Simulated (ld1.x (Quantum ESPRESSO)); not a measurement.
# Pseudopotential generation for lead: TM, PBEsol

Task: generate the file, and judge it by its errors in other configurations, its logarithmic derivatives, its ghosts and its cutoff.

Program: ld1.x (Quantum ESPRESSO) 7.5. Reference atom: PBEsol, scalar-relativistic, spherical and spin-unpolarised. All values are calculated.

## (1) Settings

Typed settings, in words:

```
element                 : lead (Pb, Z = 82)
type                    : norm-conserving Troullier–Martins (Kleinman–Bylander form)
frozen core             : [Xe] 4f14 5d10
valence charge          : 4
reference configuration : 6s2 6p2
partial waves           : 6s (bound): rc 1.85 bohr; 6p (bound): rc 1.95 bohr; 6d channel at 0.05 Ry: rc 2.10 bohr
local potential         : the d channel
core correction         : not asked for
```

An earlier all-electron run gives the scale for the radii.

All-electron outer shells of the reference configuration (PBEsol, scalar-relativistic, ld1.x):

```csv
shell,level (eV),outermost node (bohr),outermost maximum (bohr)
5p,-85.81,0.49,0.88
5d,-21.16,0.52,1.07
6s,-12.10,1.01,1.95
6p,-3.52,1.18,2.63
```

## (2) Generation

Input file Pb.in:

```
 &input
   title='Pb', zed=82., rel=1, dft='PBESOL', iswitch=3,
   config='[Xe] 4f14 5d10 6s2 6p2 6d-2',
   nld=3, rlderiv=2.30, eminld=-3.0, emaxld=5.0, deld=0.02
 /
 &inputp
   pseudotype=2, tm=.true., lloc=2,
   nlcc=.false.,
   file_pseudopw='Pb.UPF', file_wfcaegen='ae.wfc', file_wfcncgen='nc.wfc', file_beta='beta', file_chi='chi'
 /
3
6S  1  0   2.00   0.00  1.85  1.85  0.0
6P  2  1   2.00   0.00  1.95  1.95  0.0
6D  3  2  -2.00   0.05  2.10  2.10  0.0
 &test
   configts(1)='6s2 6p2'
 /
```

Command:

```bash
ld1.x < Pb.in > Pb.out
```

What the program wrote to Pb.out (without the banner and most projector matrices):

```text
     Program LD1 v.7.5
     --------------------------- All-electron run ----------------------------

     Pb
     scalar relativistic calculation

     atomic number is 82.00
     dft =PBESOL   lsd =0 sic =0 latt =0  beta=0.20 tr2=1.0E-14
     Exchange-correlation= PBESOL
                           (   1   4  10   8   0   0   0)
     mesh =1281 r(mesh) =  98.81810 a.u. xmin = -7.00 dx = 0.01250
     1 Ry =  13.60569312 eV, c = 137.03599908

     n l     nl                  e(Ry)          e(Ha)          e(eV)
     1 0     1S 1( 2.00)     -6475.8398     -3237.9199    -88108.2894
     2 0     2S 1( 2.00)     -1158.2906      -579.1453    -15759.3463
     2 1     2P 1( 6.00)      -993.4785      -496.7393    -13516.9642
     3 0     3S 1( 2.00)      -278.0358      -139.0179     -3782.8705
     3 1     3P 1( 6.00)      -230.7929      -115.3964     -3140.0971
     4 0     4S 1( 2.00)       -62.9210       -31.4605      -856.0843
     4 1     4P 1( 6.00)       -47.4412       -23.7206      -645.4706
     3 2     3D 1(10.00)      -182.6366       -91.3183     -2484.8977
     5 0     5S 1( 2.00)       -10.5977        -5.2989      -144.1891
     5 1     5P 1( 6.00)        -6.3071        -3.1535       -85.8118
     4 2     4D 1(10.00)       -29.5398       -14.7699      -401.9099
     4 3     4F 1(14.00)        -9.7707        -4.8854      -132.9376
     5 2     5D 1(10.00)        -1.5553        -0.7777       -21.1611
     6 0     6S 1( 2.00)        -0.8890        -0.4445       -12.0953
     6 1     6P 1( 2.00)        -0.2584        -0.1292        -3.5161

     final scf error:  4.7E-15 reached in  25 iterations

     Etot =  -41752.642117 Ry,  -20876.321058 Ha, -568073.635715 eV

     Ekin =   47205.166337 Ry,   23602.583169 Ha,  642259.007003 eV
     Encl = -104274.700598 Ry,  -52137.350299 Ha,-1418729.576833 eV
     Eh   =   16078.524406 Ry,    8039.262203 Ha,  218759.468933 eV
     Exc  =    -761.632261 Ry,    -380.816131 Ha,  -10362.534819 eV

     normalization and overlap integrals

     s(1S/1S) =  1.000000  <r> =   0.0160  <r2> =    0.0004  r(max) =   0.0099
     s(2S/2S) =  1.000000  <r> =   0.0676  <r2> =    0.0054  r(max) =   0.0575
     s(2P/2P) =  1.000000  <r> =   0.0614  <r2> =    0.0046  r(max) =   0.0476
     s(3S/3S) =  1.000000  <r> =   0.1746  <r2> =    0.0349  r(max) =   0.1622
     s(3P/3P) =  1.000000  <r> =   0.1765  <r2> =    0.0361  r(max) =   0.1622
     s(4S/4S) =  1.000000  <r> =   0.3843  <r2> =    0.1666  r(max) =   0.3609
     s(4P/4P) =  1.000000  <r> =   0.4101  <r2> =    0.1911  r(max) =   0.3842
     s(3D/3D) =  1.000000  <r> =   0.1600  <r2> =    0.0299  r(max) =   0.1311
     s(5S/5S) =  1.000000  <r> =   0.8531  <r2> =    0.8155  r(max) =   0.7932
     s(5P/5P) =  1.000000  <r> =   0.9769  <r2> =    1.0767  r(max) =   0.8766
     s(4D/4D) =  1.000000  <r> =   0.4311  <r2> =    0.2145  r(max) =   0.3890
     s(4F/4F) =  1.000000  <r> =   0.4539  <r2> =    0.2467  r(max) =   0.3476
     s(5D/5D) =  1.000000  <r> =   1.3058  <r2> =    1.9891  r(max) =   1.0707
     s(6S/6S) =  1.000000  <r> =   2.3081  <r2> =    6.0559  r(max) =   1.9509
     s(6P/6P) =  1.000000  <r> =   3.3518  <r2> =   13.1304  r(max) =   2.6334

     ------------------------ End of All-electron run ------------------------

     --------------------- Generating NC pseudopotential ---------------------

      Generating local pot.: lloc=2, matching radius rcloc =   2.1000

      Wfc   6S  rcut= 1.856  Using Troullier-Martins method

      Wfc   6P  rcut= 1.951  Using Troullier-Martins method

     ------------------- End of pseudopotential generation -------------------

     [... the all-electron block is printed once more ...]


     Computing logarithmic derivative in   2.30954
     Message from routine run_pseudo:
     Warning: convergence not achieved
     Computing logarithmic derivative in   2.30954
     Computing the partial wave expansion
     R is outside the sphere for l=    0 j= 0.00
     R is outside the sphere for l=    1 j= 0.00
       no projector for channel:   2

     ---------------------- Testing the pseudopotential ----------------------

     Pb
     scalar relativistic calculation

     atomic number is 82.00   valence charge is  4.00
     dft =PBESOL   lsd =0 sic =0 latt =0  beta=0.20 tr2=1.0E-14
     mesh =1281 r(mesh) =  98.81810 xmin = -7.00 dx = 0.01250

     n l     nl             e AE (Ry)        e PS (Ry)    De AE-PS (Ry)
     1 0     6S   1( 2.00)       -0.88899       -0.88899        0.00000
     2 1     6P   1( 2.00)       -0.25843       -0.25843       -0.00000

     eps = 2.8E-11  iter =201

     Etot =  -41752.642117 Ry,  -20876.321058 Ha, -568073.635715 eV
     Etotps =    -6.920403 Ry,      -3.460201 Ha,     -94.156877 eV

     Ekin =       2.182203 Ry,       1.091101 Ha,      29.690380 eV
     Encl =      12.906841 Ry,       6.453420 Ha,     175.606511 eV
     Ehrt =       5.140257 Ry,       2.570129 Ha,      69.936764 eV
     Ecxc =      -1.724995 Ry,      -0.862497 Ha,     -23.469747 eV
     Epseu=     -25.424709 Ry,     -12.712354 Ha,    -345.920785 eV

     ---------------------- End of pseudopotential test ----------------------
```

Run time: 4.2 s. Hardware: 1 thread of Neoverse-V1, shared host. This counts the later configuration tests of the new file too.

All-electron and pseudo partial waves u(r) = r·R(r), from the program's wave files:

```tsv
r (bohr)	6p AE	6p PS	6s AE	6s PS
0.105	-0.0960	0.0043	-0.1384	0.0150
0.210	0.0263	0.0167	0.0622	0.0309
0.315	0.1634	0.0355	0.2437	0.0485
0.420	0.0795	0.0584	0.0444	0.0689
0.525	-0.0789	0.0826	-0.2171	0.0932
0.630	-0.2022	0.1058	-0.3611	0.1226
0.735	-0.2572	0.1264	-0.3646	0.1585
0.840	-0.2494	0.1442	-0.2659	0.2020
0.945	-0.1968	0.1602	-0.1120	0.2540
1.050	-0.1175	0.1763	0.0599	0.3149
1.155	-0.0260	0.1947	0.2260	0.3837
1.260	0.0678	0.2179	0.3729	0.4579
1.365	0.1577	0.2480	0.4950	0.5334
1.470	0.2402	0.2860	0.5911	0.6046
1.575	0.3136	0.3316	0.6626	0.6658
1.680	0.3772	0.3819	0.7122	0.7125
1.785	0.4311	0.4316	0.7428	0.7428
1.890	0.4759	0.4759	0.7578	0.7578
1.995	0.5124	0.5124	0.7600	0.7600
2.100	0.5413	0.5413	0.7520	0.7520
2.205	0.5634	0.5634	0.7360	0.7360
2.310	0.5796	0.5796	0.7140	0.7140
2.415	0.5906	0.5906	0.6876	0.6876
2.520	0.5969	0.5969	0.6580	0.6580
2.625	0.5994	0.5994	0.6264	0.6264
2.730	0.5986	0.5986	0.5936	0.5936
```

## (3) Configuration tests

Input file Pb.test.in:

```
 &input
   title='Pb', zed=82., rel=1, dft='PBESOL', iswitch=2,
   config='[Xe] 4f14 5d10 6s2 6p2 6d-2'
 /
 &test
   file_pseudo='Pb.UPF', nconf=8,
   configts(1)='6s2 6p2',
   configts(2)='6s2 6p1',
   configts(3)='6s2 6p0',
   configts(4)='6s1 6p0',
   configts(5)='6s0 6p4',
   configts(6)='6s2 6p2.3',
   configts(7)='6s1 6p3',
   configts(8)='6s1 6p2'
 /
```

Command:

```bash
ld1.x < Pb.test.in > Pb.test.out
```

Pb.test.out, the pseudopotential blocks, each with the warnings that came before it:

```text
     Warning: convergence not achieved
     ---------------------- Testing the pseudopotential ----------------------

     Pb
     scalar relativistic calculation

     atomic number is 82.00   valence charge is  4.00
     dft =PBESOL   lsd =0 sic =0 latt =0  beta=0.20 tr2=1.0E-14
     mesh =1281 r(mesh) =  98.81810 xmin = -7.00 dx = 0.01250

     n l     nl             e AE (Ry)        e PS (Ry)    De AE-PS (Ry)
     1 0     6S   1( 2.00)       -0.88899       -0.88899        0.00000
     2 1     6P   1( 2.00)       -0.25843       -0.25843       -0.00000

     eps = 2.3E-10  iter =201

     Etot =  -41752.642117 Ry,  -20876.321058 Ha, -568073.635714 eV
     Etotps =    -6.920403 Ry,      -3.460201 Ha,     -94.156877 eV

     Ekin =       2.182203 Ry,       1.091101 Ha,      29.690380 eV
     Encl =      12.906841 Ry,       6.453420 Ha,     175.606511 eV
     Ehrt =       5.140257 Ry,       2.570129 Ha,      69.936764 eV
     Ecxc =      -1.724995 Ry,      -0.862497 Ha,     -23.469747 eV
     Epseu=     -25.424709 Ry,     -12.712354 Ha,    -345.920785 eV

     ---------------------- End of pseudopotential test ----------------------

     Warning: convergence not achieved
     ---------------------- Testing the pseudopotential ----------------------

     Pb
     scalar relativistic calculation

     atomic number is 82.00   valence charge is  4.00
     dft =PBESOL   lsd =0 sic =0 latt =0  beta=0.20 tr2=1.0E-14
     mesh =1281 r(mesh) =  98.81810 xmin = -7.00 dx = 0.01250

     n l     nl             e AE (Ry)        e PS (Ry)    De AE-PS (Ry)
     1 0     6S   1( 2.00)       -1.41923       -1.42246        0.00323
     2 1     6P   1( 1.00)       -0.72590       -0.72635        0.00046

     eps = 3.3E-10  iter =201

     Etot =  -41752.157179 Ry,  -20876.078590 Ha, -568067.037802 eV
     Etotps =    -6.434992 Ry,      -3.217496 Ha,     -87.552529 eV
     dEtot_ae =       0.484938 Ry
     dEtot_ps =       0.485411 Ry,   Delta E=      -0.000473 Ry

     Ekin =       1.857346 Ry,       0.928673 Ha,      25.270481 eV
     Encl =      14.517885 Ry,       7.258943 Ha,     197.525889 eV
     Ehrt =       3.260432 Ry,       1.630216 Ha,      44.360433 eV
     Ecxc =      -1.341384 Ry,      -0.670692 Ha,     -18.250453 eV
     Epseu=     -24.729271 Ry,     -12.364636 Ha,    -336.458879 eV

     ---------------------- End of pseudopotential test ----------------------

     Warning: convergence not achieved
     ---------------------- Testing the pseudopotential ----------------------

     Pb
     scalar relativistic calculation

     atomic number is 82.00   valence charge is  4.00
     dft =PBESOL   lsd =0 sic =0 latt =0  beta=0.20 tr2=1.0E-14
     mesh =1281 r(mesh) =  98.81810 xmin = -7.00 dx = 0.01250

     n l     nl             e AE (Ry)        e PS (Ry)    De AE-PS (Ry)
     1 0     6S   1( 2.00)       -2.02284       -2.02849        0.00565  !
     2 1     6P   1( 0.00)       -1.26054       -1.25652       -0.00403

     eps = 5.4E-11  iter =201

     Etot =  -41751.168859 Ry,  -20875.584430 Ha, -568053.591022 eV
     Etotps =    -5.447017 Ry,      -2.723508 Ha,     -74.110437 eV
     dEtot_ae =       1.473258 Ry
     dEtot_ps =       1.473386 Ry,   Delta E=      -0.000128 Ry

     Ekin =       1.311048 Ry,       0.655524 Ha,      17.837710 eV
     Encl =      15.292536 Ry,       7.646268 Ha,     208.065554 eV
     Ehrt =       1.657145 Ry,       0.828572 Ha,      22.546603 eV
     Ecxc =      -0.915286 Ry,      -0.457643 Ha,     -12.453100 eV
     Epseu=     -22.792459 Ry,     -11.396230 Ha,    -310.107205 eV

     ---------------------- End of pseudopotential test ----------------------

     Warning: convergence not achieved
     ---------------------- Testing the pseudopotential ----------------------

     Pb
     scalar relativistic calculation

     atomic number is 82.00   valence charge is  4.00
     dft =PBESOL   lsd =0 sic =0 latt =0  beta=0.20 tr2=1.0E-14
     mesh =1281 r(mesh) =  98.81810 xmin = -7.00 dx = 0.01250

     n l     nl             e AE (Ry)        e PS (Ry)    De AE-PS (Ry)
     1 0     6S   1( 1.00)       -2.75912       -2.74341       -0.01571  !
     2 1     6P   1( 0.00)       -1.91227       -1.89252       -0.01975  !

     eps = 1.8E-09  iter =201

     Etot =  -41748.781689 Ry,  -20874.390844 Ha, -568021.111919 eV
     Etotps =    -3.060143 Ry,      -1.530072 Ha,     -41.635368 eV
     dEtot_ae =       3.860428 Ry
     dEtot_ps =       3.860260 Ry,   Delta E=       0.000168 Ry

     Ekin =       0.717450 Ry,       0.358725 Ha,       9.761398 eV
     Encl =       8.490597 Ry,       4.245299 Ha,     115.520462 eV
     Ehrt =       0.428025 Ry,       0.214013 Ha,       5.823577 eV
     Ecxc =      -0.387564 Ry,      -0.193782 Ha,      -5.273070 eV
     Epseu=     -12.308652 Ry,      -6.154326 Ha,    -167.467735 eV

     ---------------------- End of pseudopotential test ----------------------

     ---------------------- Testing the pseudopotential ----------------------

     Pb
     scalar relativistic calculation

     atomic number is 82.00   valence charge is  4.00
     dft =PBESOL   lsd =0 sic =0 latt =0  beta=0.20 tr2=1.0E-14
     mesh =1281 r(mesh) =  98.81810 xmin = -7.00 dx = 0.01250

     n l     nl             e AE (Ry)        e PS (Ry)    De AE-PS (Ry)
     1 0     6S   1( 0.00)       -1.04425       -1.03297       -0.01128  !
     2 1     6P   1( 4.00)       -0.36017       -0.36064        0.00047

     eps = 9.2E-15  iter = 20

     Etot =  -41751.326081 Ry,  -20875.663040 Ha, -568055.730129 eV
     Etotps =    -5.612841 Ry,      -2.806421 Ha,     -76.366594 eV
     dEtot_ae =       1.316036 Ry
     dEtot_ps =       1.307562 Ry,   Delta E=       0.008475 Ry

     Ekin =       2.484765 Ry,       1.242383 Ha,      33.806952 eV
     Encl =       2.108089 Ry,       1.054045 Ha,      28.682019 eV
     Ehrt =       4.641476 Ry,       2.320738 Ha,      63.150491 eV
     Ecxc =      -1.580882 Ry,      -0.790441 Ha,     -21.509001 eV
     Epseu=     -13.266289 Ry,      -6.633144 Ha,    -180.497056 eV

     ---------------------- End of pseudopotential test ----------------------

     Warning: convergence not achieved
     ---------------------- Testing the pseudopotential ----------------------

     Pb
     scalar relativistic calculation

     atomic number is 82.00   valence charge is  4.00
     dft =PBESOL   lsd =0 sic =0 latt =0  beta=0.20 tr2=1.0E-14
     mesh =1281 r(mesh) =  98.81810 xmin = -7.00 dx = 0.01250

     n l     nl             e AE (Ry)        e PS (Ry)    De AE-PS (Ry)
     1 0     6S   1( 2.00)       -0.75180       -0.75137       -0.00043
     2 1     6P   1( 2.30)       -0.13758       -0.13753       -0.00005

     eps = 6.7E-11  iter =201

     Etot =  -41752.701204 Ry,  -20876.350602 Ha, -568074.439640 eV
     Etotps =    -6.979508 Ry,      -3.489754 Ha,     -94.961049 eV
     dEtot_ae =      -0.059087 Ry
     dEtot_ps =      -0.059106 Ry,   Delta E=       0.000018 Ry

     Ekin =       2.232826 Ry,       1.116413 Ha,      30.379151 eV
     Encl =      12.351310 Ry,       6.175655 Ha,     168.048131 eV
     Ehrt =       5.704909 Ry,       2.852454 Ha,      77.619241 eV
     Ecxc =      -1.820784 Ry,      -0.910392 Ha,     -24.773025 eV
     Epseu=     -25.447770 Ry,     -12.723885 Ha,    -346.234547 eV

     ---------------------- End of pseudopotential test ----------------------

     Warning: convergence not achieved
     ---------------------- Testing the pseudopotential ----------------------

     Pb
     scalar relativistic calculation

     atomic number is 82.00   valence charge is  4.00
     dft =PBESOL   lsd =0 sic =0 latt =0  beta=0.20 tr2=1.0E-14
     mesh =1281 r(mesh) =  98.81810 xmin = -7.00 dx = 0.01250

     n l     nl             e AE (Ry)        e PS (Ry)    De AE-PS (Ry)
     1 0     6S   1( 1.00)       -0.97064       -0.96778       -0.00286
     2 1     6P   1( 3.00)       -0.31208       -0.31296        0.00088

     eps = 2.1E-09  iter =201

     Etot =  -41751.997463 Ry,  -20875.998731 Ha, -568064.864749 eV
     Etotps =    -6.277280 Ry,      -3.138640 Ha,     -85.406750 eV
     dEtot_ae =       0.644654 Ry
     dEtot_ps =       0.643122 Ry,   Delta E=       0.001532 Ry

     Ekin =       2.320482 Ry,       1.160241 Ha,      31.571771 eV
     Encl =       7.586120 Ry,       3.793060 Ha,     103.214417 eV
     Ehrt =       4.859644 Ry,       2.429822 Ha,      66.118823 eV
     Ecxc =      -1.637185 Ry,      -0.818592 Ha,     -22.275032 eV
     Epseu=     -19.406342 Ry,      -9.703171 Ha,    -264.036729 eV

     ---------------------- End of pseudopotential test ----------------------

     Warning: convergence not achieved
     ---------------------- Testing the pseudopotential ----------------------

     Pb
     scalar relativistic calculation

     atomic number is 82.00   valence charge is  4.00
     dft =PBESOL   lsd =0 sic =0 latt =0  beta=0.20 tr2=1.0E-14
     mesh =1281 r(mesh) =  98.81810 xmin = -7.00 dx = 0.01250

     n l     nl             e AE (Ry)        e PS (Ry)    De AE-PS (Ry)
     1 0     6S   1( 1.00)       -1.50430       -1.50330       -0.00100
     2 1     6P   1( 2.00)       -0.78957       -0.79214        0.00257

     eps = 3.0E-10  iter =201

     Etot =  -41751.453185 Ry,  -20875.726593 Ha, -568057.459479 eV
     Etotps =    -5.731109 Ry,      -2.865555 Ha,     -77.975716 eV
     dEtot_ae =       1.188931 Ry
     dEtot_ps =       1.189293 Ry,   Delta E=      -0.000362 Ry

     Ekin =       1.998297 Ry,       0.999149 Ha,      27.188220 eV
     Encl =       8.871387 Ry,       4.435693 Ha,     120.701366 eV
     Ehrt =       3.011839 Ry,       1.505919 Ha,      40.978151 eV
     Ecxc =      -1.241538 Ry,      -0.620769 Ha,     -16.891990 eV
     Epseu=     -18.371094 Ry,      -9.185547 Ha,    -249.951463 eV

     ---------------------- End of pseudopotential test ----------------------
```

Energies count from the reference configuration 6s2 6p2; the error is all-electron less pseudo. A star marks tests that logged a warning.

```tsv
valence configuration	charge	ΔE all-electron (eV)	error AE − PS (meV)
6s2 6p1 *	+1	6.598	-6.4
6s2 6p0 *	+2	20.045	-1.7
6s1 6p0 *	+3	52.524	+2.3
6s0 6p4	0	17.906	+115
6s2 6p2.3 *	-0.3	-0.804	+0.2
6s1 6p3 *	0	8.771	+21
6s1 6p2 *	+1	16.176	-4.9
```

## (4) Does it scatter like the atom?

Taken from the files of the generation run. The phase is arctan(r·u′/u) with u = r·R, unwrapped, with energies in Ry. A pole is an energy at which the radial function vanishes at the test radius. The pseudo phase is shifted by a multiple of π to meet the all-electron one at the reference energy. Levels narrower than the energy grid can be missing from the poles. The last column is the largest difference on the grid between −1 and +1 Ry.

```tsv
channel	radius (bohr)	reference (Ry)	poles AE	poles PS	window around the reference with phases within 0.05 rad (Ry)	largest difference near zero (rad)
s	2.31	-0.89	1.54	1.86, 3.13	below 2.8	0.018
p	2.31	-0.26	3.76	4.25	the whole range	0.008
d	2.31	0.05	-1.22	none	-0.4 to 0.5	0.109
```

Phases (rad) along the scan:

```tsv
E (Ry)	d AE	d PS	s AE	s PS
-3.00	1.264	-1.762	1.187	1.198
-2.52	1.185	-1.769	1.098	1.112
-2.04	0.896	-1.777	0.935	0.951
-1.56	-1.205	-1.785	0.561	0.576
-1.08	-1.628	-1.795	-0.281	-0.279
-0.60	-1.735	-1.806	-0.988	-0.986
-0.12	-1.801	-1.818	-1.279	-1.270
0.36	-1.865	-1.832	-1.416	-1.402
0.84	-1.941	-1.848	-1.496	-1.478
1.32	-2.052	-1.866	-1.551	-1.528
1.80	-2.242	-1.887	-1.592	-1.567
2.28	-2.621	-1.913	-1.627	-1.602
2.76	-3.319	-1.943	-1.659	-1.693
3.24	-3.943	-1.980	-1.692	-4.732
3.72	-4.256	-2.025	-1.726	-4.768
4.20	-4.416	-2.083	-1.766	-4.788
4.68	-4.510	-2.159	-1.817	-4.806
```

## (5) Cutoff and ghost test in a Bessel basis

This step uses the generator's waves and projectors in a separate script. Basis: spherical Bessel functions vanishing at 20 bohr, q² up to the cutoff; potential fixed at the reference.

All-electron valence levels (Ry): 6s -0.8890, 6p -0.2584. The lowest levels of each channel (Ry) by cutoff; the last column sums, over occupied levels, occupation times the distance from the level at 400 Ry. A positive value at high cutoff is not a bound level.

```tsv
cutoff (Ry)	s #1	s #2	p #1	p #2	d #1	f #1	Σ f·Δε (mRy)
8	-0.9599	-0.1147	-0.2428	0.0257	0.0485	0.1039	174.9
12	-11.1585	-0.8352	-0.2437	0.0255	0.0484	0.1039	131.2
18	-24.9558	-0.8730	-0.2489	0.0251	0.0482	0.1039	45.1
25	-32.7058	-0.8844	-0.2549	0.0245	0.0482	0.1039	10.2
30	-37.2251	-0.8861	-0.2575	0.0242	0.0482	0.1039	2.0
40	-43.8604	-0.8864	-6.7846	-0.2564	0.0481	0.1039	3.3
50	-47.0433	-0.8869	-14.5525	-0.2571	0.0481	0.1039	0.7
60	-48.2988	-0.8870	-19.2908	-0.2572	0.0481	0.1039	0.5
400	-49.3831	-0.8871	-26.2874	-0.2574	0.0481	0.1039	0.0
```

The sum stays within 10 mRy from 30 Ry and within 1 mRy from 50 Ry. The sum leaves out empty levels, which can need more. Ghost test: ghost states, bound below the all-electron valence or empty levels of the same l: s at -671.9 eV, p at -357.7 eV.

## (6) What came out

```
                                                quantity                             value
               cutoffs for 10 and 1 mRy, occupied levels                   30 Ry and 50 Ry
                                            bound ghosts  s at -671.89 eV, p at -357.66 eV
                            largest test error (AE − PS)             +115 meV, for 6s0 6p4
largest phase difference near zero energy, channels read                         0.109 rad
```

A bound ghost (s, p) makes it unfit for use: electrons can fall into a state that the atom doesn't have. The worst unpolarised test, 6s0 6p4, is off by 115 meV on 17.9 eV; by total energies transferability rates as poor. It counts as soft on the atom at that tolerance, with 30 Ry needed at the looser tolerance. The slowest occupied level is 6p: taken alone it needs 45 Ry to come within 1 mRy, against 30 Ry for 6s. Of the channels read, d scatters worst near zero energy, by up to 0.11 rad. These are tests on the free atom; a crystal test is still owed.
